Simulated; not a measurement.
**AlIn3: what a guessed cell relaxes into**

The task: take a trial cell of AlIn3 to zero force and stress.

Program: an electronic-structure code. Level of theory: DFT PBE, scalar-relativistic, plane waves, PAW. These are calculated values, not measurements.

### 1 The system as given

The structure is hexagonal, space group P6/mmm (No. 191). The conventional cell has a = 4.792 Å, b = 4.792 Å, c = 5.507 Å, α = 90.00°, β = 90.00°, γ = 120.00°. Al (site symmetry 6/mmm) has 12 In at 3.65 Å as nearest neighbours. Around In (site symmetry mmm) lie 4 In at 2.40 Å.

As a file:

```
CELL_PARAMETERS angstrom
4.79238 0.00000 0.00000
-2.39619 4.15032 0.00000
0.00000 0.00000 5.50680
ATOMIC_POSITIONS crystal
Al 0.00000 0.00000 0.00000
In 0.50000 0.00000 0.50000
In 0.00000 0.50000 0.50000
In 0.50000 0.50000 0.50000
```

A structure generator made this guess: random cell by space group and Wyckoff sites (P6/mmm, No. 191). The dimensions are guesses.

### 2 Probe: one point on a coarse mesh

File input.yaml:

```yaml
crystal:
  lattice:
    - [4.79238106, 0.0, 0.0]
    - [-2.39619053, 4.15032374, 0.0]
    - [0.0, 0.0, 5.50679644]
  atoms:
    - { symbol: Al, position: [0.0, 0.0, 0.0] }
    - { symbol: In, position: [0.5, 0.0, 0.5] }
    - { symbol: In, position: [0.0, 0.5, 0.5] }
    - { symbol: In, position: [0.5, 0.5, 0.5] }
basis:
  ecutwfc: 420
kpoints:
  mp_grid: { grid: [6, 6, 4] }
hamiltonian:
  xc: pbe
scf:
  occupations: { method: gaussian, width: 0.1 }
  lower_state_search: "off"
output:
  forces: true
  stress: true
  eigenvalues: true
```

Started as:

```
dft run input.yaml --threads 1 --pin off --max-ram 2560MiB --backend cpu --events-out ev --progress --plain --runs-dir out
```

Log, cut to the lines that bear on the results:

```text
[...]
SCF converged after 6 iterations
Free energy (F): -17323.471302 eV
[...]
E sigma→0 (E₀):  -17323.468055 eV
Entropy (-TS):   -0.006493 eV (-1.623 meV/atom)
Fermi energy:    8.148242 eV
[...]
--- Forces (eV/Å), atoms counted from 1 ---
  atom   1  Al     0.00000000     0.00000000     0.00000000
  atom   2  In     0.00000000     0.00000000     0.00000000
  atom   3  In     0.00000000    -0.00000000     0.00000000
  atom   4  In    -0.00000000     0.00000000     0.00000000
[...]
--- Stress (GPa, compression-positive) ---
       45.951166       0.000000      -0.000000
        0.000000      45.951166       0.000000
       -0.000000       0.000000      -5.275132
  P = ⅓ Tr σ = 28.8757 GPa (288.757 kbar)
--- Band table (eV; the first three rows and the last of 21) ---
  k-point 0: bands = ["-10.1940", "-9.2528", "-9.2528", "-8.7072", "-7.9621", "-7.8116", "-7.8116", "-6.9286", "-6.9286", "-6.7917", "-6.7351", "-6.7351", "-6.5642", "-6.5642", "-5.6818", "-2.2499", "4.3523", "4.5914", "4.7395", "7.0373", "7.0373", "8.8146", "8.8146", "11.3721", [...]
[...]
```

Run time: 2 s. Hardware: 1 thread of Intel Xeon 6975P-C (Granite Rapids), shared host; peak memory 0.4 GiB.

The probe gives pressure 28.9 GPa, largest force 0.00 eV/Å, gap on this mesh none (metal). A guess like this is first relaxed loosely on the coarse mesh.

### 3 A loose first relaxation

input.yaml, as its differences from that of step 2:

```diff
@@ -23 +23,6 @@
   eigenvalues: true
+relax:
+  adjacent_minimum: "off"
+  f_tol: 0.04
+  max_steps: 70
+  cell: { stress_tol: 0.4 }
```

Started as:

```
dft run input.yaml --threads 1 --pin off --max-ram 2560MiB --backend cpu --events-out ev --progress --plain --runs-dir out
```

Log:

```text
Warning: RAYON_NUM_THREADS=1 ignored (pool sized by the plan → 1); use --threads N
Engine: dft, x86_64-unknown-linux-gnu
Pseudopotentials: kind: paw
Pseudopotential: Al, paw, valence charge 3, recommended cutoff 420 eV (normal), Al.paw
Pseudopotential: In, paw, valence charge 13, recommended cutoff 420 eV (normal), In.paw
Functional definition: PBE
  parameter kappa = 0.804
  parameter beta = 0.06672455060314922
  exchange = pbe_x(kappa = kappa, mu = beta*pi^2/3)
  correlation = pbe_c(beta = beta)
Crystal: 4 atoms, lattice volume = 109.530 Å³
Basis set: ecut = 420 eV, 2095 PW (Γ), exchange–correlation on 72×72×80 points (8 copies of the dense FFT grid, shifted against one another)
Bands: 26, of which v1, the nominal top of the filled ones, is band 21 counted from 1 (20 counted from 0)
Symmetry: 24 space group operations
Space group: P6/mmm (ITA 191), of the structure as read, at distance tolerance 4.8e-5 Å
k-points: 21 of 144
Non-local potential: Al, projectors of the file, l = 0: 2, l = 1: 2, l = 2: 1
Non-local potential: In, projectors of the file, l = 0: 2, l = 1: 2, l = 2: 2, l = 3: 2
PAW form: soft (Blöchl's): semilocal exchange-correlation on the pseudo side does not see the compensation charge
PAW one-centre angular grid: Al, 110 points (default); XC on 64 Gauss nodes
PAW one-centre angular grid: In, 590 points (default); XC on 64 Gauss nodes
Initial density: superposition of atomic densities (neutral atoms: chi_scale 0, normalization atom), corrected by the library's trained network
Initial wavefunctions: pseudopotential atomic-orbital guess
Functional: x = pbe(κ = 0.804, μ = 0.2195149727645171), c = pbe(β = 0.06672455060314922)
SCF iter   1: F=—  HF=-17323.505802 eV  |F-HF|=—  |Δ(HF+E_count)|=         —  Δρ=5.71e-3  dr2=1.34e-1  ethr=1.77e-3  ⟨swp⟩=6.8  Hψ=2846  notcnv=0
preconditioner: auto → LDOS  [metal: Δε(μ)=0.102 eV  Ē_g=15.181 eV  σ=0.100 eV  W_gap=0.48  n_scr=22 (ndim 8)  ℏωp=23.0 eV  f_vac=0.012  D(μ)=1.55/eV (n_scr^D=8)  β→1.0]
SCF iter   2: F=—  HF=-17323.474459 eV  |F-HF|=—  |Δ(HF+E_count)|=   3.13e-2  Δρ=2.54e-3  dr2=1.31e-2  ethr=3.18e-4  ⟨swp⟩=2.8  Hψ=1090  notcnv=0  defer=15
SCF iter   3: F=—  HF=-17323.471579 eV  |F-HF|=—  |Δ(HF+E_count)|=   2.88e-3  Δρ=8.88e-4  dr2=8.50e-4  ethr=3.11e-5  ⟨swp⟩=2.0  Hψ=972  notcnv=0  defer=15
SCF iter   4: F=—  HF=-17323.471300 eV  |F-HF|=—  |Δ(HF+E_count)|=   2.79e-4  Δρ=1.18e-4  dr2=2.16e-5  ethr=2.02e-6  ⟨swp⟩=2.0  Hψ=962  notcnv=0  defer=15
SCF iter   5: F=—  HF=-17323.471301 eV  |F-HF|=—  |Δ(HF+E_count)|=   1.47e-6  Δρ=2.41e-5  dr2=5.32e-7  ethr=5.15e-8  ⟨swp⟩=2.2  Hψ=720  notcnv=0  defer=14
SCF iter   6: F=-17323.471302 eV  HF=-17323.471302 eV  |F-HF|=1.49e-9  |Δ(HF+E_count)|=   5.60e-7  Δρ=2.68e-6  dr2=6.14e-9  ethr=2.38e-10  ⟨swp⟩=9.1  Hψ=2770  notcnv=0
SCF 1 converged in 6 iterations: F = -17323.471302 eV  dr2 = 6.14e-9
relax step   1: F+E_penalty+E_count = -17323.47130195 eV  Δ(F+E_penalty+E_count) = +0.000e0 eV  max|allowed force component| = 1.972e-29 eV/Å  Δτ_max = 0.0000 Å  P = +28.876 GPa  Ω = 109.530 Å³  (6 SCF iters, dr2 threshold 1.00e-7 eV, accepted)
Crystal: 4 atoms, lattice volume = 119.543 Å³
Basis set: ecut = 420 eV, 2365 PW (Γ), exchange–correlation on 72×72×80 points (8 copies of the dense FFT grid, shifted against one another)
Initial density: handed on by an earlier stage of this run
Initial wavefunctions: those handed on with the density
iter 1 solved again at ethr=3.68e-5 eV; its pass at ethr=3.10e-3 eV (dr2=1.55e-2 eV) is discarded
SCF iter   1: F=—  HF=-17325.917997 eV  |F-HF|=—  |Δ(HF+E_count)|=         —  Δρ=3.85e-3  dr2=1.51e-2  ethr=3.68e-5  ⟨swp⟩=1.5  Hψ=3568  notcnv=0
preconditioner: auto → LDOS  [metal: Δε(μ)=0.094 eV  Ē_g=14.496 eV  σ=0.100 eV  W_gap=0.48  n_scr=20 (ndim 8)  ℏωp=22.0 eV  f_vac=0.030  D(μ)=1.78/eV (n_scr^D=8)  β→1.0]
SCF iter   2: F=—  HF=-17325.917473 eV  |F-HF|=—  |Δ(HF+E_count)|=   5.24e-4  Δρ=2.43e-3  dr2=5.21e-3  ethr=3.60e-5  ⟨swp⟩=2.0  Hψ=1015  notcnv=0
SCF iter   3: F=—  HF=-17325.915696 eV  |F-HF|=—  |Δ(HF+E_count)|=   1.78e-3  Δρ=4.94e-4  dr2=2.46e-4  ethr=1.24e-5  ⟨swp⟩=2.0  Hψ=978  notcnv=0
SCF iter   4: F=—  HF=-17325.915644 eV  |F-HF|=—  |Δ(HF+E_count)|=   5.19e-5  Δρ=7.62e-5  dr2=5.45e-6  ethr=5.85e-7  ⟨swp⟩=2.0  Hψ=911  notcnv=0
SCF iter   5: F=-17325.915647 eV  HF=-17325.915647 eV  |F-HF|=6.05e-8  |Δ(HF+E_count)|=   3.07e-6  Δρ=8.42e-6  dr2=7.24e-8  ethr=9.52e-10  ⟨swp⟩=7.1  Hψ=2692  notcnv=0
SCF 2 converged in 5 iterations: F = -17325.915647 eV  dr2 = 7.24e-8
relax step   2: F+E_penalty+E_count = -17325.91564708 eV  Δ(F+E_penalty+E_count) = -2.444e0 eV  max|allowed force component| = 2.548e-29 eV/Å  Δτ_max = 0.0000 Å  P = +15.373 GPa  Ω = 119.543 Å³  energy of the carried Pulay correction = -3.208e-3 eV  (5 SCF iters, dr2 threshold 4.00e-7 eV, accepted)
Crystal: 4 atoms, lattice volume = 127.536 Å³
Basis set: ecut = 420 eV, 2519 PW (Γ), exchange–correlation on 72×72×80 points (8 copies of the dense FFT grid, shifted against one another)
iter 1 solved again at ethr=4.30e-5 eV; its pass at ethr=3.10e-3 eV (dr2=1.81e-2 eV) is discarded
SCF iter   1: F=—  HF=-17327.364253 eV  |F-HF|=—  |Δ(HF+E_count)|=         —  Δρ=3.73e-3  dr2=1.78e-2  ethr=4.30e-5  ⟨swp⟩=1.0  Hψ=3457  notcnv=0
preconditioner: auto → LDOS  [metal: Δε(μ)=0.041 eV  Ē_g=14.100 eV  σ=0.100 eV  W_gap=0.23  n_scr=20 (ndim 8)  ℏωp=21.3 eV  f_vac=0.028  D(μ)=2.65/eV (n_scr^D=20)  β→1.0]
SCF iter   2: F=—  HF=-17327.362960 eV  |F-HF|=—  |Δ(HF+E_count)|=   1.29e-3  Δρ=2.53e-3  dr2=6.92e-3  ethr=4.24e-5  ⟨swp⟩=2.0  Hψ=1025  notcnv=0
SCF iter   3: F=—  HF=-17327.360747 eV  |F-HF|=—  |Δ(HF+E_count)|=   2.21e-3  Δρ=5.85e-4  dr2=4.39e-4  ethr=1.65e-5  ⟨swp⟩=2.0  Hψ=978  notcnv=0
SCF iter   4: F=—  HF=-17327.360641 eV  |F-HF|=—  |Δ(HF+E_count)|=   1.05e-4  Δρ=9.22e-5  dr2=2.28e-5  ethr=1.04e-6  ⟨swp⟩=2.0  Hψ=900  notcnv=0
SCF iter   5: F=—  HF=-17327.360623 eV  |F-HF|=—  |Δ(HF+E_count)|=   1.80e-5  Δρ=1.33e-5  dr2=3.77e-7  ethr=9.52e-10  ⟨swp⟩=6.0  Hψ=2962  notcnv=0
SCF iter   6: F=-17327.360624 eV  HF=-17327.360624 eV  |F-HF|=6.88e-10  |Δ(HF+E_count)|=   1.30e-7  Δρ=2.21e-6  dr2=1.34e-8  ethr=8.98e-10  ⟨swp⟩=2.5  Hψ=1746  notcnv=0
SCF 3 converged in 6 iterations: F = -17327.360624 eV  dr2 = 1.34e-8
relax step   3: F+E_penalty+E_count = -17327.36062362 eV  Δ(F+E_penalty+E_count) = -1.445e0 eV  max|allowed force component| = 2.367e-29 eV/Å  Δτ_max = 0.0000 Å  P = +7.827 GPa  Ω = 127.536 Å³  energy of the carried Pulay correction = -5.564e-3 eV  (6 SCF iters, dr2 threshold 4.00e-7 eV, accepted)
[... from here on, the SCF cycles and remarks between the steps are left out ...]
relax step   4: F+E_penalty+E_count = -17328.21853362 eV  Δ(F+E_penalty+E_count) = -8.579e-1 eV  max|allowed force component| = 6.294e-30 eV/Å  Δτ_max = 0.0000 Å  P = +2.862 GPa  Ω = 132.210 Å³  energy of the carried Pulay correction = -6.852e-3 eV  (5 SCF iters, dr2 threshold 4.00e-7 eV, accepted)
relax step   5: F+E_penalty+E_count = -17328.59924467 eV  Δ(F+E_penalty+E_count) = -3.807e-1 eV  max|allowed force component| = 5.877e-29 eV/Å  Δτ_max = 0.0000 Å  P = +0.411 GPa  Ω = 131.876 Å³  energy of the carried Pulay correction = -6.734e-3 eV  (7 SCF iters, dr2 threshold 4.00e-7 eV, accepted)
relax step   6: F+E_penalty+E_count = -17328.86828144 eV  Δ(F+E_penalty+E_count) = -2.690e-1 eV  max|allowed force component| = 1.581e-29 eV/Å  Δτ_max = 0.0000 Å  P = -0.613 GPa  Ω = 127.971 Å³  energy of the carried Pulay correction = -5.612e-3 eV  (5 SCF iters, dr2 threshold 4.00e-7 eV, accepted)
relax step   7: F+E_penalty+E_count = -17329.15065320 eV  Δ(F+E_penalty+E_count) = -2.824e-1 eV  max|allowed force component| = 6.732e-29 eV/Å  Δτ_max = 0.0000 Å  P = -1.165 GPa  Ω = 122.766 Å³  energy of the carried Pulay correction = -4.068e-3 eV  (6 SCF iters, dr2 threshold 4.00e-7 eV, accepted)
relax step   8: F+E_penalty+E_count = -17329.41197477 eV  Δ(F+E_penalty+E_count) = -2.613e-1 eV  max|allowed force component| = 7.313e-30 eV/Å  Δτ_max = 0.0000 Å  P = -1.826 GPa  Ω = 116.778 Å³  energy of the carried Pulay correction = -2.210e-3 eV  (5 SCF iters, dr2 threshold 4.00e-7 eV, accepted)
relax step   9: F+E_penalty+E_count = -17329.60644012 eV  Δ(F+E_penalty+E_count) = -1.945e-1 eV  max|allowed force component| = 2.314e-29 eV/Å  Δτ_max = 0.0000 Å  P = -0.925 GPa  Ω = 108.960 Å³  energy of the carried Pulay correction = +3.580e-4 eV  (5 SCF iters, dr2 threshold 4.00e-7 eV, accepted)
relax step  10: F+E_penalty+E_count = -17329.73140390 eV  Δ(F+E_penalty+E_count) = -1.250e-1 eV  max|allowed force component| = 9.072e-30 eV/Å  Δτ_max = 0.0000 Å  P = +0.132 GPa  Ω = 101.612 Å³  energy of the carried Pulay correction = +2.946e-3 eV  (6 SCF iters, dr2 threshold 4.00e-7 eV, accepted)
relax step  11: F+E_penalty+E_count = -17329.79843096 eV  Δ(F+E_penalty+E_count) = -6.703e-2 eV  max|allowed force component| = 9.762e-30 eV/Å  Δτ_max = 0.0000 Å  P = +0.735 GPa  Ω = 97.636 Å³  energy of the carried Pulay correction = +4.424e-3 eV  (5 SCF iters, dr2 threshold 4.00e-7 eV, accepted)
relax step  12: F+E_penalty+E_count = -17329.95237814 eV  Δ(F+E_penalty+E_count) = -1.539e-1 eV  max|allowed force component| = 9.581e-30 eV/Å  Δτ_max = 0.0000 Å  P = +2.269 GPa  Ω = 91.521 Å³  energy of the carried Pulay correction = +6.813e-3 eV  (6 SCF iters, dr2 threshold 4.00e-7 eV, accepted)
relax step  13: F+E_penalty+E_count = -17329.77626621 eV  Δ(F+E_penalty+E_count) = +1.761e-1 eV  max|allowed force component| = 1.249e-29 eV/Å  Δτ_max = 0.0000 Å  P = +5.829 GPa  Ω = 85.716 Å³  energy of the carried Pulay correction = +9.222e-3 eV  (5 SCF iters, dr2 threshold 4.00e-7 eV, rejected (line search))
relax step  14: F+E_penalty+E_count = -17330.02859092 eV  Δ(F+E_penalty+E_count) = -7.621e-2 eV  max|allowed force component| = 1.866e-29 eV/Å  Δτ_max = 0.0000 Å  P = -0.937 GPa  Ω = 93.352 Å³  energy of the carried Pulay correction = +6.098e-3 eV  (7 SCF iters, accepted)
relax step  15: F+E_penalty+E_count = -17330.03381971 eV  Δ(F+E_penalty+E_count) = -5.229e-3 eV  max|allowed force component| = 6.377e-30 eV/Å  Δτ_max = 0.0000 Å  P = -0.012 GPa  Ω = 92.154 Å³  energy of the carried Pulay correction = +6.571e-3 eV  (5 SCF iters, dr2 threshold 4.00e-7 eV, accepted)
relax step  16: F+E_penalty+E_count = -17330.34211906 eV  Δ(F+E_penalty+E_count) = -3.083e-1 eV  max|allowed force component| = 1.571e-29 eV/Å  Δτ_max = 0.0000 Å  P = +4.696 GPa  Ω = 92.154 Å³  stress off target by 7.11e0 GPa  SCF on the basis re-selected at this cell (its energy is not comparable with the rows above)  (7 SCF iters)
relax step  17: F+E_penalty+E_count = -17330.47844444 eV  Δ(F+E_penalty+E_count) = -1.363e-1 eV  max|allowed force component| = 1.709e-29 eV/Å  Δτ_max = 0.0000 Å  P = +1.949 GPa  Ω = 96.586 Å³  energy of the carried Pulay correction = -1.227e-3 eV  (5 SCF iters, dr2 threshold 4.00e-7 eV, accepted)
relax step  18: F+E_penalty+E_count = -17330.50181478 eV  Δ(F+E_penalty+E_count) = -2.337e-2 eV  max|allowed force component| = 4.418e-29 eV/Å  Δτ_max = 0.0000 Å  P = -0.624 GPa  Ω = 103.105 Å³  energy of the carried Pulay correction = -2.930e-3 eV  (5 SCF iters, dr2 threshold 4.00e-7 eV, accepted)
relax step  19: F+E_penalty+E_count = -17330.50843120 eV  Δ(F+E_penalty+E_count) = -6.616e-3 eV  max|allowed force component| = 1.288e-29 eV/Å  Δτ_max = 0.0000 Å  P = -0.084 GPa  Ω = 101.480 Å³  energy of the carried Pulay correction = -2.516e-3 eV  (4 SCF iters, dr2 threshold 4.00e-7 eV, accepted)
iter 1 solved again at ethr=1.32e-7 eV; its pass at ethr=3.10e-3 eV (dr2=5.56e-5 eV) is discarded
SCF iter   1: F=—  HF=-17330.510886 eV  |F-HF|=—  |Δ(HF+E_count)|=         —  Δρ=1.54e-4  dr2=5.03e-6  ethr=1.32e-7  ⟨swp⟩=3.0  Hψ=3956  notcnv=0
preconditioner: auto → Kerker (q_TF=auto, 2.355 Å⁻¹)  [metal: Δε(μ)=0.042 eV  Ē_g=14.103 eV  σ=0.100 eV  W_gap=0.23  n_scr=20 (ndim 8)  ℏωp=23.9 eV  f_vac=0.000  D(μ)=1.22/eV (n_scr^D=6)]
SCF iter   2: F=—  HF=-17330.510906 eV  |F-HF|=—  |Δ(HF+E_count)|=   2.06e-5  Δρ=7.28e-5  dr2=9.55e-7  ethr=1.20e-8  ⟨swp⟩=2.0  Hψ=884  notcnv=0
SCF iter   3: F=—  HF=-17330.510904 eV  |F-HF|=—  |Δ(HF+E_count)|=   2.25e-6  Δρ=1.79e-5  dr2=1.10e-7  ethr=2.27e-9  ⟨swp⟩=2.0  Hψ=957  notcnv=0
SCF iter   4: F=—  HF=-17330.510904 eV  |F-HF|=—  |Δ(HF+E_count)|=   9.47e-8  Δρ=1.51e-6  dr2=3.12e-9  ethr=2.63e-10  ⟨swp⟩=2.4  Hψ=787  notcnv=0
SCF iter   5: F=-17330.510904 eV  HF=-17330.510904 eV  |F-HF|=2.29e-10  |Δ(HF+E_count)|=  4.04e-10  Δρ=5.05e-7  dr2=4.45e-10  ethr=6.10e-12  ⟨swp⟩=5.1  Hψ=2007  notcnv=0
SCF 20 converged in 5 iterations: F = -17330.510904 eV  dr2 = 4.45e-10
relax step  20: F+E_penalty+E_count = -17330.51090404 eV  Δ(F+E_penalty+E_count) = -2.473e-3 eV  max|allowed force component| = 2.130e-29 eV/Å  Δτ_max = 0.0000 Å  P = -0.087 GPa  Ω = 101.480 Å³  stress off target by 1.25e-1 GPa  SCF on the basis re-selected at this cell (its energy is not comparable with the rows above)  (5 SCF iters)
basis re-selected at this cell: Δ(F+E_penalty+E_count) = -2.473e-3 eV, ΔP = -0.002 GPa vs the last step (what re-selecting the basis moved, of the pressure what is left beyond the Pulay correction that the steps carried, after the strain that the cell walked since its last selection, with what the two solves' SCF thresholds leave and, on support functions, any second-order correction that the steps lacked; it is no measure of the basis error at this ecutwfc). This SCF's stress stands 1.25e-1 GPa from its target on what of the cell is left free (relax.cell.stress_tol is 4.00e-1 GPa) and its largest allowed force component is 2.13e-29 eV/Å (relax.f_tol is 4.00e-2 eV/Å): within both
SCF converged after 5 iterations
Free energy (F): -17330.510904 eV
Harris-Foulkes:  -17330.510904 eV  (|F-HF|=2.29e-10)
Internal energy: -17330.504796 eV  (E = F + TS)
E sigma→0 (E₀):  -17330.507850 eV
Entropy (-TS):   -0.006108 eV (-1.527 meV/atom)
Fermi energy:    9.001831 eV
--- Per-component energies (eV) ---
  E_band       = -104.198427
  E_kinetic    = 744.152193
  E_local      = -3844.545986  (includes V_loc(G=0)·N_el)
  E_nonlocal   = 1109.191775
  E_hartree    = 1558.387731
  E_xc         = -685.520844
  E_vxc        = -326.218369  (∫ρ·V_xc dr)
  E_paw        = -12925.412260  (= ΣΔE_a)
  E_vpaw       = -903.554481  (= ΣTr[D̂ρ^β])
  E_aug_tail   = 0.000075  (compensation charges beyond the density's cutoff)
  E_ewald      = -3286.757479
  E_smearing   = -0.006108  (= −TS)
  E_closure    = -0.000000  (closes the sum)
  Σ components = -17330.510904   (vs F -17330.510904, Δ=0.00e0)
--- Forces (eV/Å), atoms counted from 1 ---
  atom   1  Al     0.00000000    -0.00000000     0.00000000
  atom   2  In    -0.00000000     0.00000000     0.00000000
  atom   3  In    -0.00000000     0.00000000     0.00000000
  atom   4  In     0.00000000     0.00000000     0.00000000
  max |Σ_I F_I| component: 4.94e-29 eV/Å
--- Stress (GPa, compression-positive) ---
       -0.124523       0.000000       0.000000
        0.000000      -0.124523       0.000000
        0.000000       0.000000      -0.011281
  P = ⅓ Tr σ = -0.0868 GPa (-0.868 kbar)
--- Band table (eV; the first three rows and the last of 21) ---
  k-point 0: bands = ["-6.0953", "-5.9610", "-5.9610", "-5.7986", "-5.7176", "-5.7176", "-5.4628", "-5.4243", "-5.4243", "-5.3920", "-5.3920", "-5.2996", "-5.2784", "-5.2784", "-5.2417", "-0.4597", "4.4076", "4.4076", "4.7257", "5.4727", "5.6364", "5.6364", "14.1169", "14.1169", "14.7383", "16.5403"]
  k-point 1: bands = ["-5.8789", "-5.7910", "-5.7910", "-5.6740", "-5.6362", "-5.5800", "-5.5800", "-5.4871", "-5.4871", "-5.4456", "-5.4151", "-5.4151", "-5.3762", "-5.3762", "-5.2310", "0.6926", "5.4478", "5.4478", "5.7242", "6.6528", "6.8319", "6.8319", "10.1616", "13.9815", "14.4791", "14.4791"]
  k-point 2: bands = ["-5.8707", "-5.8003", "-5.7573", "-5.7573", "-5.7401", "-5.7401", "-5.5868", "-5.5477", "-5.5477", "-5.4043", "-5.4043", "-5.3448", "-5.2201", "-5.0492", "-5.0492", "3.8588", "4.7578", "8.5567", "8.7254", "8.9018", "8.9018", "8.9728", "8.9728", "9.0154", "9.5415", "9.5415"]
  k-point 20: bands = ["-5.7476", "-5.7476", "-5.7259", "-5.6854", "-5.6380", "-5.6380", "-5.6020", "-5.6020", "-5.5849", "-5.4753", "-5.4753", "-5.4107", "-5.2099", "-5.2099", "-5.1010", "5.3376", "5.3376", "5.8763", "6.4297", "6.6451", "6.6451", "10.0039", "10.0078", "11.2818", "11.2818", "12.6358"]
--- Relaxed structure (18 steps of the walk, 17 accepted, 2 SCFs on fresh bases) ---
  F+E_penalty+E_count = -17330.51090404 eV   max|allowed force component| = 2.130e-29 eV/Å   (the final SCF, on the basis selected at the relaxed cell)
  cell:  # Å, volume = 101.4800 Å³
    - [6.30615227516878, -3.6712002886010186e-32, 2.3952604161364284e-33]
    - [-3.15307613758439, 5.461288070429199, -1.1446181251588554e-17]
    - [3.0478816078964663e-33, -1.518719842040227e-17, 2.9465978329546263]
  atoms:
    - { symbol: Al, position: [3.6926543841091423e-35, 6.693280869220429e-35, 8.381959519514854e-37] }
    - { symbol: In, position: [0.5, -3.851859888774472e-34, 0.5] }
    - { symbol: In, position: [5.62063717646076e-17, 0.5000000000000001, 0.5] }
    - { symbol: In, position: [0.5, 0.5000000000000001, 0.5] }
```

Run time: 46 s. Hardware: 1 thread of Intel Xeon 6975P-C (Granite Rapids), shared host; peak memory 0.44 GiB.

Relaxation path:

```csv
step,energy from step 1 (eV/cell),largest force component (eV/Å),pressure (GPa),volume (Å³)
1,0.0000,0.0000,28.88,109.53
2,-2.4443,0.0000,15.37,119.54
3,-3.8893,0.0000,7.83,127.54
4,-4.7472,0.0000,2.86,132.21
5,-5.1279,0.0000,0.41,131.88
6,-5.3970,0.0000,-0.61,127.97
7,-5.6794,0.0000,-1.17,122.77
8,-5.9407,0.0000,-1.83,116.78
9,-6.1351,0.0000,-0.93,108.96
10,-6.2601,0.0000,0.13,101.61
11,-6.3271,0.0000,0.73,97.64
12,-6.4811,0.0000,2.27,91.52
13,-6.3050,0.0000,5.83,85.72
14,-6.5573,0.0000,-0.94,93.35
15,-6.5625,0.0000,-0.01,92.15
16,-6.8708,0.0000,4.70,92.15
17,-7.0071,0.0000,1.95,96.59
18,-7.0305,0.0000,-0.62,103.11
19,-7.0371,0.0000,-0.08,101.48
20,-7.0396,0.0000,-0.09,101.48
```

Step 1 is the start. Steps 16, 20 each repeat the geometry before them on a plane-wave basis chosen anew, so the energy can jump there without any move. Step 13 was tried and not accepted.

|  | before | after | change |
| --- | --- | --- | --- |
| a (Å) | 4.792 | 6.306 | +31.6 % |
| b (Å) | 4.792 | 6.306 | +31.6 % |
| c (Å) | 5.507 | 2.947 | -46.5 % |
| volume (Å³/atom) | 27.38 | 25.37 | -7.3 % |
| shortest distance (Å) | 2.396 | 2.947 | +23.0 % |
| space group (0.01 Å) | P6/mmm | P6/mmm | same |

The run keeps the 24 symmetry operations of the start, so it could not have lowered the symmetry.

[end of part 1 of 2]
